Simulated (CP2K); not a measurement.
# AM1 run of CH5AlFN (SMILES FC[NH][AlH2])

Aim: the energy difference between two shapes of CH5AlFN at AM1, from 2 runs. The job is set up through an ASE script.

The calculation is run with CP2K 2026.2.

2 further runs of the same task are left out: 2 that didn't finish.

### Step 1. Starting point

CH5AlFN: 9 atoms, total charge 0, spin state singlet. As SMILES, `FC[NH][AlH2]`. The shape comes from GFN2-xTB, which is rough for such elements, and wasn't checked as a minimum. This is one conformer, not always the lowest.

Bond lengths: F1–C2 1.386 Å, C2–N3 1.426 Å, N3–Al4 1.797 Å, C2–H5 1.100 Å, C2–H6 1.096 Å, N3–H7 1.019 Å, Al4–H8 1.536 Å, Al4–H9 1.538 Å. Some angles: F1–C2–N3 111.4°, C2–N3–Al4 130.5°, F1–C2–H5 105.0°, F1–C2–H6 106.1°, N3–C2–H5 113.2°, N3–C2–H6 110.2°, C2–N3–H7 108.6°, Al4–N3–H7 120.7°, N3–Al4–H8 117.4°, N3–Al4–H9 123.1°.

### Step 2. Energy and gradient at AM1

File molecule.xyz:

```xyz
9

F      0.537310     1.852220     1.153480
C     -0.101610     1.264370     0.072800
N      0.473330    -0.000860    -0.246840
Al    -0.180290    -1.662990    -0.047340
H     -0.015450     1.997510    -0.742990
H     -1.148850     1.139540     0.370510
H      1.427780     0.147960    -0.572220
H     -0.707870    -2.371610    -1.304290
H     -0.284340    -2.366140     1.316890
```

File cp2k_ase.py:

```python
import numpy as np
from ase.io import read
from ase.calculators.cp2k import CP2K

atoms = read("molecule.xyz")
atoms.set_cell([14.6, 16.4, 14.6])
atoms.center()
cp2k_input = """
&FORCE_EVAL
 METHOD Quickstep
 &DFT
  CHARGE 0
  MULTIPLICITY 1
  &QS
   METHOD AM1
   EPS_DEFAULT 1.0E-10
   &SE
    &COULOMB
     CUTOFF [angstrom] 50
     RC_RANGE [angstrom] 0
    &END COULOMB
    &EXCHANGE
     CUTOFF [angstrom] 50
     RC_RANGE [angstrom] 0
    &END EXCHANGE
   &END SE
  &END QS
  &POISSON
   PERIODIC NONE
   POISSON_SOLVER ANALYTIC
  &END POISSON
  &SCF
   SCF_GUESS ATOMIC
   EPS_SCF 1.0E-06
   MAX_SCF 50
   &OT ON
    MINIMIZER CG
    PRECONDITIONER FULL_ALL
   &END OT
   &OUTER_SCF
    EPS_SCF 1.0E-06
    MAX_SCF 5
   &END OUTER_SCF
  &END SCF
  &PRINT
   &MOMENTS
    PERIODIC F
    REFERENCE COM
    MAX_MOMENT 1
   &END MOMENTS
   &MO_CUBES
    NLUMO 5
    NHOMO -1
    WRITE_CUBE F
   &END MO_CUBES
   &HIRSHFELD OFF
   &END HIRSHFELD
  &END PRINT
 &END DFT
 &SUBSYS
 &END SUBSYS
&END FORCE_EVAL
"""
calculator = CP2K(command="cp2k.psmp -s", label="job", inp=cp2k_input, basis_set=None, basis_set_file=None, potential_file=None, pseudo_potential=None, xc=None, cutoff=None, max_scf=None, charge=None, uks=False,
            force_eval_method=None, print_level="LOW", poisson_solver=None, stress_tensor=False)
atoms.calc = calculator
e = atoms.get_potential_energy()
f = atoms.get_forces()
print(f"energy = {e:.6f} eV")
print("forces (eV/angstrom):")
for s, v in zip(atoms.get_chemical_symbols(), f):
    print(f"{s:2s} {v[0]:10.5f} {v[1]:10.5f} {v[2]:10.5f}")
```

Run with:

```
OMP_NUM_THREADS=1 python cp2k_ase.py
```

Log:

```text
energy = -938.684252 eV
forces (eV/angstrom):
F     0.49687    0.59006    0.89622
C     0.61434   -1.26339    0.82445
N     0.09130   -2.17674   -0.55392
Al    0.41565    1.75877   -0.17373
H     0.03234    0.48395   -1.12185
H    -1.28157   -0.20279    0.09275
H    -1.09799   -0.64444    0.17901
H     0.65461    0.63961    1.00193
H     0.07446    0.81498   -1.14486
```

job.out:

```text
CP2K| version string:                                       CP2K version 2026.2
 CP2K| Input file name                                                   job.inp

[... 16 lines left out ...]
 *** WARNING in qs_kind_types.F:2264 :: Information provided in the input ***
[... 8 lines left out ...]
 *** WARNING in qs_kind_types.F:2264 :: Information provided in the input ***
[... 77 lines left out ...]
  *** SCF run converged in    50 steps ***
[... 11 lines left out ...]
  outer SCF iter =    1 RMS gradient =   0.95E-06 energy =        -34.4960130135
[... 3 lines left out ...]
 SE_DIPOLE| Moment [a.u.]           0.12020101       0.25886777       0.48620532
[... 3 lines left out ...]
 *** WARNING in qs_scf_post_se.F:140 :: Printing of MO cube files not ***
[... 28 lines left out ...]
 -------------------------------------------------------------------------------
```

Wall time 1.1 s (1 thread of Arm Neoverse V2, shared host).

### Step 3. The distorted shape

File molecule.xyz:

```xyz
9

F      0.612563     1.833626     1.158744
C     -0.103563     1.235749     0.069298
N      0.479368     0.002997    -0.258332
Al    -0.184957    -1.658600    -0.044438
H     -0.036334     2.020145    -0.752292
H     -1.144622     1.154113     0.353838
H      1.409711     0.149342    -0.592959
H     -0.721650    -2.362175    -1.316601
H     -0.258491    -2.350661     1.292210
```

File run.py:

```python
import numpy as np
from ase.io import read
from ase.calculators.cp2k import CP2K

atoms = read("molecule.xyz")
atoms.set_cell([14.6, 16.4, 14.6])
atoms.center()
template = """
&FORCE_EVAL
    METHOD QUICKSTEP
    &DFT
        CHARGE 0
        MULTIPLICITY 1
        ! Quickstep
        &QS
            METHOD AM1
            EPS_DEFAULT 1.0E-10
            &SE
                &COULOMB
                    CUTOFF [angstrom] 50
                    RC_RANGE [angstrom] 0
                &END COULOMB
                &EXCHANGE
                    CUTOFF [angstrom] 50
                    RC_RANGE [angstrom] 0
                &END EXCHANGE
            &END SE
        &END QS
        ! no periodic images
        &POISSON
            PERIODIC NONE
            POISSON_SOLVER ANALYTIC
        &END POISSON
        ! SCF settings
        &SCF
            SCF_GUESS ATOMIC
            EPS_SCF 1.0E-06
            MAX_SCF 50
            &OT ON
                MINIMIZER CG
                PRECONDITIONER FULL_ALL
            &END OT
            &OUTER_SCF
                EPS_SCF 1.0E-06
                MAX_SCF 5
            &END OUTER_SCF
        &END SCF
        ! extra output
        &PRINT
            &MOMENTS
                PERIODIC F
                REFERENCE COM
                MAX_MOMENT 1
            &END MOMENTS
            &MO_CUBES
                NLUMO 5
                NHOMO -1
                WRITE_CUBE F
            &END MO_CUBES
            &HIRSHFELD OFF
            &END HIRSHFELD
        &END PRINT
    &END DFT
    ! atoms, cell and kinds
    &SUBSYS
    &END SUBSYS
&END FORCE_EVAL
"""
calc = CP2K(command="cp2k.psmp -s", label="molecule", inp=template, basis_set=None, basis_set_file=None, potential_file=None, pseudo_potential=None, xc=None, cutoff=None, max_scf=None, charge=None, uks=False,
            force_eval_method=None, print_level="LOW", poisson_solver=None, stress_tensor=False)
atoms.calc = calc
print("E / eV:", round(atoms.get_potential_energy(), 6))
forces = atoms.get_forces()
print(np.array2string(forces, precision=5, suppress_small=True))
print("largest force / (eV/A): %.4f" % np.linalg.norm(forces, axis=1).max())
```

Run with:

```
OMP_NUM_THREADS=1 python run.py
```

Log:

```text
E / eV: -938.680404
[[-0.95178 -0.31048 -0.85966]
 [ 2.03881  1.30579  1.49848]
 [-0.5615  -3.09377 -0.51769]
 [ 0.49131  1.83572 -0.67234]
 [ 0.09252 -0.28101 -0.21593]
 [-1.43759 -0.28364  0.51338]
 [-0.36909 -0.52077 -0.05323]
 [ 0.67888  0.69292  1.14001]
 [ 0.01844  0.65524 -0.83301]]
largest force / (eV/A): 3.1866
```

molecule.out:

```text
CP2K| version string:                                       CP2K version 2026.2
 CP2K| Input file name                                              molecule.inp

[... 19 lines left out ...]
 *** WARNING in qs_kind_types.F:2264 :: Information provided in the input ***
[... 8 lines left out ...]
 *** WARNING in qs_kind_types.F:2264 :: Information provided in the input ***
[... 84 lines left out ...]
  Heat of formation [kcal/mol]:                               -43.57884060325893
[... 18 lines left out ...]
  *** SCF run converged in     2 steps ***
[... 11 lines left out ...]
  outer SCF iter =    2 RMS gradient =   0.80E-06 energy =        -34.4958716153
[... 3 lines left out ...]
 SE_DIPOLE| Moment [a.u.]           0.20454908       0.34130540       0.51031143
[... 3 lines left out ...]
 *** WARNING in qs_scf_post_se.F:140 :: Printing of MO cube files not ***
[... 28 lines left out ...]
 -------------------------------------------------------------------------------
```

Run time: 1.1 s. Hardware: 1 thread of Arm Neoverse V2, shared host.

### Step 4. Outcome

Level: AM1.

| quantity | value |
| --- | --- |
| first shape: total energy | -34.49601 Eh |
| first shape: dipole moment | 1.43 D |
| first shape: heat of formation | -43.7 kcal/mol |
| distorted shape: total energy | -34.49587 Eh |
| distorted shape: dipole moment | 1.64 D |
| distorted shape: heat of formation | -43.6 kcal/mol |
| energy change with the atoms displaced | 0.004 eV |

In words: With the atoms displaced the energy rises by 0.00 eV (0.1 kcal/mol). The first shape isn't relaxed at this level, so the change isn't measured from a minimum.
